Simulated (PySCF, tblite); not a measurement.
# C₃H₉B₂F₂P: geometry, infrared bands and NMR shifts

Wanted: the infrared bands and NMR shifts of C₃H₉B₂F₂P (`CCB(P)CB(F)F`), by calculation.

The runs use tblite 0.8.0 and PySCF 2.14.0, with density-fitted response routines of our own; the level of theory stands in each step. All values are computed, except where a source is named. Atoms are numbered from 0 throughout.

## (1) The starting structure

17 atoms, charge 0, multiplicity 1; geometry from: force field or distance geometry start.

Bonds of the start (Å): C0–C1 1.51, C1–B2 1.61, B2–P3 1.91, B2–C4 1.56, C4–B5 1.59, B5–F6 1.46, B5–F7 1.45, C0–H8 1.12, C0–H9 1.09, C0–H10 1.11, C1–H11 1.11, C1–H12 1.11, P3–H13 1.45, P3–H14 1.47, C4–H15 1.10, C4–H16 1.12.

## (2) Geometry optimisation with GFN2-xTB

The job: settings as JSON, then the geometry in Å.

```
{"job": {"kind": "relax", "xc": "GFN2-xTB", "basis": "xTB"}, "charge": 0, "multiplicity": 1}
C     -2.131100    -0.355000     0.378500
C     -1.298100     0.665000    -0.366200
B      0.267900     0.417800    -0.063000
P      1.397500     1.959700    -0.157700
C      0.726400    -1.070000     0.028200
B      2.271900    -1.271000    -0.293000
F      3.284700    -0.641600     0.548700
F      2.621000    -2.616400    -0.713500
H     -2.976200     0.215900     0.840600
H     -1.602700    -0.849500     1.199900
H     -2.578800    -1.115600    -0.294000
H     -1.447500     0.510800    -1.453400
H     -1.602100     1.705800    -0.146100
H      1.127700     2.758300    -1.341100
H      1.220600     2.858900     0.995700
H      0.544300    -1.538800     1.011900
H      0.167400    -1.622300    -0.768700
```

The run is started by

```console
OMP_NUM_THREADS=1 python probes_run.py task.json out
```

The driver reads the jobs from task.json and runs them one after another.

Log:

```text
step      E/eV     max force
  0    -692.68370    4.254
  1    -693.48847    2.496
  2    -693.90818    3.686
  3    -694.13010    1.057
  4    -694.29016    0.823
  5    -694.36010    1.059
  6    -694.40070    0.715
  7    -694.43827    0.486
  8    -694.45998    0.330
  9    -694.47474    0.267
 10    -694.48593    0.276
 11    -694.49858    0.315
 12    -694.51235    0.354
 13    -694.52584    0.350
 14    -694.53620    0.256
 15    -694.54330    0.203
 16    -694.54987    0.215
 17    -694.55803    0.309
 18    -694.56696    0.316
 19    -694.57499    0.210
 20    -694.58234    0.297
 21    -694.59071    0.338
 22    -694.60163    0.303
 23    -694.61367    0.243
 24    -694.62160    0.176
 25    -694.62614    0.138
 26    -694.63019    0.159
 27    -694.63402    0.150
 28    -694.63770    0.159
 29    -694.64120    0.164
 30    -694.64510    0.197
 31    -694.65029    0.269
 32    -694.65700    0.247
 33    -694.66419    0.189
 34    -694.67030    0.211
 35    -694.67729    0.295
 36    -694.68531    0.322
 37    -694.69954    0.257
 38    -694.70722    0.278
 39    -694.71908    0.290
 40    -694.72951    0.358
 41    -694.74301    0.367
 42    -694.75382    0.444
 43    -694.75638    0.481
 44    -694.77636    0.374
 45    -694.78724    0.298
 46    -694.80029    0.323
 47    -694.81539    0.249
 48    -694.82278    0.417
 49    -694.83363    0.296
 50    -694.83915    0.156
 51    -694.84675    0.242
 52    -694.85146    0.242
 53    -694.85595    0.204
 54    -694.85986    0.146
 55    -694.86350    0.135
 56    -694.86910    0.175
 57    -694.87405    0.179
 58    -694.87721    0.140
 59    -694.88016    0.130
 60    -694.88333    0.102
 61    -694.88603    0.113
 62    -694.88812    0.122
 63    -694.89049    0.141
 64    -694.89338    0.200
 65    -694.89868    0.210
 66    -694.90497    0.146
 67    -694.90966    0.126
 68    -694.91190    0.142
 69    -694.91601    0.154
 70    -694.91800    0.183
 71    -694.92066    0.102
 72    -694.92383    0.107
 73    -694.92568    0.096
 74    -694.92746    0.103
 75    -694.92881    0.102
 76    -694.92973    0.088
 77    -694.93036    0.073
 78    -694.93086    0.043
 79    -694.93130    0.038
 80    -694.93157    0.030
 81    -694.93169    0.024
 82    -694.93178    0.018
 83    -694.93185    0.020
 84    -694.93191    0.018
 85    -694.93197    0.019
 86    -694.93201    0.022
 87    -694.93206    0.020
 88    -694.93211    0.016
 89    -694.93217    0.015
 90    -694.93221    0.014
 91    -694.93225    0.014
 92    -694.93229    0.013
 93    -694.93234    0.018
 94    -694.93242    0.018
 95    -694.93248    0.017
 96    -694.93253    0.014
 97    -694.93256    0.016
 98    -694.93261    0.016
 99    -694.93266    0.016
100    -694.93270    0.015
101    -694.93273    0.013
102    -694.93276    0.013
103    -694.93280    0.017
104    -694.93285    0.021
105    -694.93291    0.021
106    -694.93297    0.022
107    -694.93304    0.022
108    -694.93312    0.020
109    -694.93321    0.018
110    -694.93328    0.021
111    -694.93333    0.017
112    -694.93339    0.019
113    -694.93350    0.027
114    -694.93364    0.032
115    -694.93379    0.029
116    -694.93392    0.029
117    -694.93405    0.032
118    -694.93428    0.034
119    -694.93467    0.039
120    -694.93479    0.128
121    -694.93529    0.063
122    -694.93559    0.035
123    -694.93586    0.039
124    -694.93611    0.048
125    -694.93638    0.047
126    -694.93659    0.036
127    -694.93671    0.050
128    -694.93684    0.026
129    -694.93698    0.022
130    -694.93734    0.093
131    -694.93756    0.044
132    -694.93783    0.045
133    -694.93716    0.231
134    -694.93849    0.072
135    -694.93880    0.042
136    -694.93906    0.134
137    -694.93940    0.044
138    -694.93968    0.038
139    -694.94030    0.053
140    -694.94057    0.048
141    -694.94142    0.053
142    -694.94313    0.067
143    -694.94536    0.109
144    -694.94149    0.464
145    -694.94168    0.260
146    -694.94648    0.338
147    -694.95041    0.161
148    -694.95183    0.119
149    -694.95367    0.157
150    -694.95524    0.199
151    -694.95643    0.207
152    -694.95838    0.108
153    -694.95975    0.147
154    -694.96064    0.104
155    -694.96266    0.090
156    -694.96363    0.190
157    -694.96494    0.095
158    -694.96624    0.064
159    -694.96801    0.118
160    -694.96970    0.103
161    -694.97153    0.135
162    -694.97323    0.084
163    -694.97429    0.162
164    -694.97533    0.158
165    -694.97662    0.081
166    -694.97726    0.079
167    -694.97776    0.085
168    -694.97824    0.064
169    -694.97872    0.067
170    -694.97929    0.050
171    -694.97986    0.054
172    -694.98041    0.067
173    -694.98083    0.066
174    -694.98138    0.061
175    -694.98214    0.047
176    -694.98300    0.048
177    -694.98394    0.057
178    -694.98480    0.069
179    -694.98543    0.138
180    -694.98594    0.052
181    -694.98638    0.048
182    -694.98687    0.049
183    -694.98743    0.075
184    -694.98853    0.094
185    -694.99014    0.092
186    -694.99207    0.094
187    -694.99388    0.096
188    -694.99521    0.079
189    -694.99596    0.064
190    -694.99661    0.053
191    -694.99709    0.042
192    -694.99743    0.065
193    -694.99762    0.051
194    -694.99785    0.074
195    -694.99802    0.038
196    -694.99819    0.041
197    -694.99840    0.037
198    -694.99860    0.038
199    -694.99887    0.037
200    -694.99924    0.048
201    -694.99976    0.058
202    -695.00039    0.056
203    -695.00096    0.046
204    -695.00138    0.043
205    -695.00170    0.037
206    -695.00200    0.032
207    -695.00222    0.034
208    -695.00206    0.107
209    -695.00242    0.022
210    -695.00247    0.016
211    -695.00253    0.014
212    -695.00256    0.008
```

Along the way: (not every step is listed)

| step | energy from step 0 (eV) | largest force (eV/Å) |
| --- | --- | --- |
| 0 | 0.0000 | 4.2539 |
| 1 | -0.8048 | 2.4963 |
| 2 | -1.2245 | 3.6859 |
| 3 | -1.4464 | 1.0568 |
| 4 | -1.6065 | 0.8235 |
| 5 | -1.6764 | 1.0594 |
| 6 | -1.7170 | 0.7155 |
| 7 | -1.7546 | 0.4862 |
| 8 | -1.7763 | 0.3300 |
| 27 | -1.9503 | 0.1499 |
| 46 | -2.1166 | 0.3228 |
| 65 | -2.2150 | 0.2103 |
| 84 | -2.2482 | 0.0182 |
| 103 | -2.2491 | 0.0173 |
| 122 | -2.2519 | 0.0348 |
| 141 | -2.2577 | 0.0533 |
| 160 | -2.2860 | 0.1026 |
| 179 | -2.3017 | 0.1380 |
| 198 | -2.3149 | 0.0379 |
| 207 | -2.3185 | 0.0339 |
| 208 | -2.3184 | 0.1070 |
| 209 | -2.3187 | 0.0219 |
| 210 | -2.3188 | 0.0161 |
| 211 | -2.3188 | 0.0144 |
| 212 | -2.3189 | 0.0082 |

Close pairs (by a distance rule), those that changed most:

| bond | before (Å) | after (Å) | change (Å) |
| --- | --- | --- | --- |
| B5–F6 | 1.460 | 1.319 | -0.141 |
| B5–F7 | 1.452 | 1.320 | -0.132 |
| P3–H14 | 1.473 | 1.382 | -0.091 |
| P3–H13 | 1.453 | 1.383 | -0.070 |
| C1–B2 | 1.614 | 1.582 | -0.032 |
| C0–H8 | 1.120 | 1.088 | -0.031 |
| C4–H16 | 1.119 | 1.089 | -0.031 |
| B2–C4 | 1.560 | 1.589 | +0.030 |

The final coordinates are the input of the step that follows.

## (3) Vibrational analysis with GFN2-xTB

The job: settings as JSON, then the geometry in Å.

```
{"job": {"kind": "ir", "xc": "GFN2-xTB", "basis": "xTB"}, "charge": 0, "multiplicity": 1}
C     -1.940164    -0.692195    -0.347417
C     -1.215634     0.655295    -0.298314
B      0.318731     0.648999     0.085512
P      1.383942     2.088759    -0.513840
C      0.997207    -0.574300     0.839899
B      1.568346    -1.574897    -0.227206
F      2.793995    -1.486707    -0.706582
F      0.866807    -2.563223    -0.750014
H     -2.979091    -0.555397    -0.640921
H     -1.925665    -1.179092     0.624623
H     -1.465519    -1.355770    -1.065010
H     -1.355210     1.162410    -1.259730
H     -1.734119     1.292160     0.429640
H      0.478183     3.116210    -0.323895
H      2.111292     2.352254     0.631015
H      1.821918    -0.233144     1.466177
H      0.267983    -1.089332     1.462838
```

Log:

```text
mode    cm-1     km/mol
  1      18.3      0.48
  2      34.3      0.85
  3      45.0      0.09
  4      89.9      0.21
  5     174.3      3.04
  6     187.2      5.33
  7     203.9      0.49
  8     224.7      2.79
  9     300.9      7.75
 10     325.3      1.02
 11     378.4      9.54
 12     429.5     27.80
 13     505.0     35.00
 14     561.4     35.15
 15     650.4     11.51
 16     718.4     33.90
 17     737.5     41.85
 18     770.7     28.10
 19     800.6      0.96
 20     910.3     60.27
 21     968.4      2.20
 22     996.3     64.05
 23    1049.2     56.18
 24    1087.7     83.04
 25    1106.4    288.06
 26    1133.0     41.68
 27    1139.7     54.68
 28    1228.3      2.81
 29    1249.4    459.95
 30    1276.0    362.65
 31    1313.2      8.72
 32    1417.5      0.84
 33    1450.7      5.55
 34    1457.4     10.20
 35    1508.2      3.81
 36    1510.4      3.88
 37    2312.0     95.73
 38    2400.8    145.16
 39    2909.5     26.58
 40    2942.9     28.25
 41    2990.4     16.08
 42    3008.9      9.59
 43    3025.1     44.27
 44    3038.3     40.04
 45    3054.5     21.13
```

The strongest bands and the atoms that carry them (share of the mass-weighted mode):

| cm⁻¹ | km/mol | atoms |
| --- | --- | --- |
| 910 | 60.3 | B2 35 %, H15 19 %, H16 14 %, C4 14 % |
| 996 | 64.0 | H8 30 %, B2 16 %, C0 12 % |
| 1088 | 83.0 | C1 27 %, C0 18 %, H9 13 %, B2 13 % |
| 1106 | 288.1 | H16 32 %, C4 26 %, H15 26 % |
| 1249 | 459.9 | B5 70 %, F6 10 % |
| 1276 | 362.6 | B5 71 %, F6 11 %, F7 11 % |
| 2312 | 95.7 | H13 52 %, H14 45 % |
| 2401 | 145.2 | H14 52 %, H13 45 % |

## (4) Shielding tensors: PBE0/pcSseg-1

The job, as its differences from that of step 3:

```diff
@@ -1,2 +1,2 @@
-{"job": {"kind": "ir", "xc": "GFN2-xTB", "basis": "xTB"}, "charge": 0, "multiplicity": 1}
+{"job": {"kind": "nmr", "xc": "PBE0", "basis": "pcSseg-1"}, "charge": 0, "multiplicity": 1}
 C     -1.940164    -0.692195    -0.347417
```

Method: GIAO PBE0/pcSseg-1 NMR shielding, non-relativistic, gas phase.

Log:

```text
coarse grid: 14808 points
cycle   1  E = -709.8820124391  dE =  7.037e-01  |g| = 7.058e-01  |ddm| = 3.575e+00
cycle   2  E = -709.8376406276  dE =  4.437e-02  |g| = 9.137e-01  |ddm| = 1.026e+00
cycle   3  E = -709.9774718467  dE = -1.398e-01  |g| = 6.340e-02  |ddm| = 5.646e-01
cycle   4  E = -709.9781923878  dE = -7.205e-04  |g| = 2.689e-02  |ddm| = 6.773e-02
cycle   5  E = -709.9783404380  dE = -1.481e-04  |g| = 4.955e-03  |ddm| = 2.209e-02
cycle   6  E = -709.9783464420  dE = -6.004e-06  |g| = 2.052e-03  |ddm| = 9.246e-03
final grid: 139528 points
cycle   7  E = -710.0311933001  dE = -6.212e-05  |g| = 9.970e-03  |ddm| = 3.327e-02
cycle   8  E = -710.0311767921  dE =  1.651e-05  |g| = 1.245e-02  |ddm| = 2.311e-02
cycle   9  E = -710.0312201532  dE = -4.336e-05  |g| = 8.222e-04  |ddm| = 1.404e-02
cycle  10  E = -710.0312202972  dE = -1.439e-07  |g| = 2.534e-04  |ddm| = 1.042e-03
cycle  11  E = -710.0312203092  dE = -1.203e-08  |g| = 5.616e-05  |ddm| = 2.121e-04
cycle  12  E = -710.0312203097  dE = -5.389e-10  |g| = 1.883e-05  |ddm| = 5.737e-05
converged SCF energy = -710.0312203097

GIAO shielding tensors (ppm)
atom      isotropic    diamagn.    paramagn.     s11        s22        s33       span
  0 C      175.833     248.104     -72.272    168.553    174.311    184.633     16.080
  1 C      158.917     252.453     -93.536    134.131    164.233    178.387     44.256
  2 B        4.385     193.257    -188.872    -70.495    -35.470    119.119    189.614
  3 P      512.786     968.456    -455.670    442.306    476.398    619.655    177.349
  4 C      161.311     259.779     -98.467    117.271    168.790    197.873     80.602
  5 B       73.692     193.601    -119.909     49.615     79.630     91.830     42.215
  6 F      232.440     465.993    -233.553     55.043    289.266    353.010    297.968
  7 F      233.603     469.090    -235.487     56.434    287.250    357.125    300.691
  8 H       30.498      29.102       1.396     25.219     28.430     37.846     12.627
  9 H       30.360      31.749      -1.389     26.438     29.346     35.295      8.856
 10 H       30.610      31.636      -1.026     25.983     29.610     36.238     10.255
 11 H       29.661      32.512      -2.851     24.658     30.325     33.999      9.341
 12 H       30.316      31.840      -1.525     24.978     30.124     35.845     10.867
 13 H       29.159      30.766      -1.607     24.246     27.867     35.366     11.120
 14 H       29.240      30.616      -1.375     24.216     27.414     36.091     11.875
 15 H       29.608      32.015      -2.407     26.312     28.632     33.880      7.568
 16 H       29.513      34.023      -4.510     26.102     29.125     33.311      7.209
```

It took 72 s on 1 thread of Intel Xeon at 2.50GHz, shared host; peak memory 0.84 GiB.

Shifts follow as δ = σ(reference) − σ, with reference shieldings (ppm) from runs at the same level and on the same kind of geometry: 1H TMS 31.72, 13C TMS 186.9, 19F CFCl3 170.9, 31P H3PO4 318.4, 11B BF3·OEt2 100.1. The references are single molecules in the gas phase, so shifts against H2O, NH3, PH3, H3PO4 or CFCl3 are not on the usual liquid scales and can be off by tens of ppm. Atoms listed in one row are averaged.

| atoms | environment | σ (ppm) | δ (ppm) | δ scaled to CDCl3 |
| --- | --- | --- | --- | --- |
| C1 | sp3 CH2 bonded to B | 158.9 | 28.0 | 25.4 |
| C4 | sp3 CH2 bonded to 2 B | 161.3 | 25.6 | 23.1 |
| C0 | methyl carbon | 175.8 | 11.1 | 8.9 |
| H13, H14 | hydrogen on a phosphorus bonded to B | 29.20 | 2.52 | – |
| H15, H16 | hydrogen on an sp3 CH2 bonded to 2 B | 29.56 | 2.16 | 2.14 |
| H11, H12 | hydrogen on an sp3 CH2 bonded to B | 29.99 | 1.73 | 1.74 |
| H8, H9, H10 | hydrogen on a methyl carbon | 30.49 | 1.23 | 1.26 |
| B2 | boron bonded to 2 C, P | 4.4 | 95.7 | – |
| B5 | boron bonded to C, 2 F | 73.7 | 26.4 | – |
| P3 | phosphorus bonded to B, 2 H | 512.8 | -194.4 | – |
| F6, F7 | fluorine bonded to B | 233.0 | -62.1 | – |

The scaled column applies a straight-line fit of computed shieldings to shifts measured in CDCl3, and one for carbons that bear F (root-mean-square error 0.16 ppm for H, 1.9 ppm for C).

The run also stored atomic charges by several schemes (e):

| atoms | Mulliken | IAO | Hirshfeld | ESP fit |
| --- | --- | --- | --- | --- |
| C0 | -0.27 | -0.41 | -0.12 | -0.34 |
| C1 | -0.49 | -0.39 | -0.14 | 0.24 |
| B2 | 0.21 | 0.12 | 0.14 | 0.20 |
| P3 | -0.06 | 0.09 | 0.01 | -0.35 |
| C4 | -0.64 | -0.59 | -0.22 | -0.63 |
| B5 | 0.78 | 0.74 | 0.32 | 0.79 |
| F6, F7 | -0.29 | -0.31 | -0.14 | -0.31 |

Mayer bond orders: C0–C1 1.07, C1–B2 1.00, B2–P3 1.19, B2–C4 1.02, C4–B5 0.97, B5–F6 1.12, B5–F7 1.10.

## (5) Summary of results

```
                                                                 quantity                       value
                                strongest single infrared mode (GFN2-xTB)       1249 cm⁻¹, 460 km/mol
                                             zero-point energy (GFN2-xTB)               76.7 kcal/mol
                                   13C shifts against TMS (PBE0/pcSseg-1)        28.0, 25.6, 11.1 ppm
   1H shifts against TMS (PBE0/pcSseg-1, means over atoms taken as alike)  2.52, 2.16, 1.73, 1.23 ppm
                              11B shifts against BF3·OEt2 (PBE0/pcSseg-1)              95.7, 26.4 ppm
                                 31P shifts against H3PO4 (PBE0/pcSseg-1)                  -194.4 ppm
19F shifts against CFCl3 (PBE0/pcSseg-1, means over atoms taken as alike)                   -62.1 ppm
```

In words: Over 212 steps the energy fell by 2.319 eV; of the close pairs, B5–F6 changed most, 1.460 to 1.319 Å. No mode is imaginary among the 45: a minimum at this level. The strongest single mode, at 1249 cm⁻¹, moves mainly B5. Unscaled tight-binding wavenumbers are off by several per cent, some by more. Its intensities can rank the bands wrongly. At PBE0/pcSseg-1: Shielding is most anisotropic at F6, F7 (span 299 ppm, paramagnetic term -235 ppm).
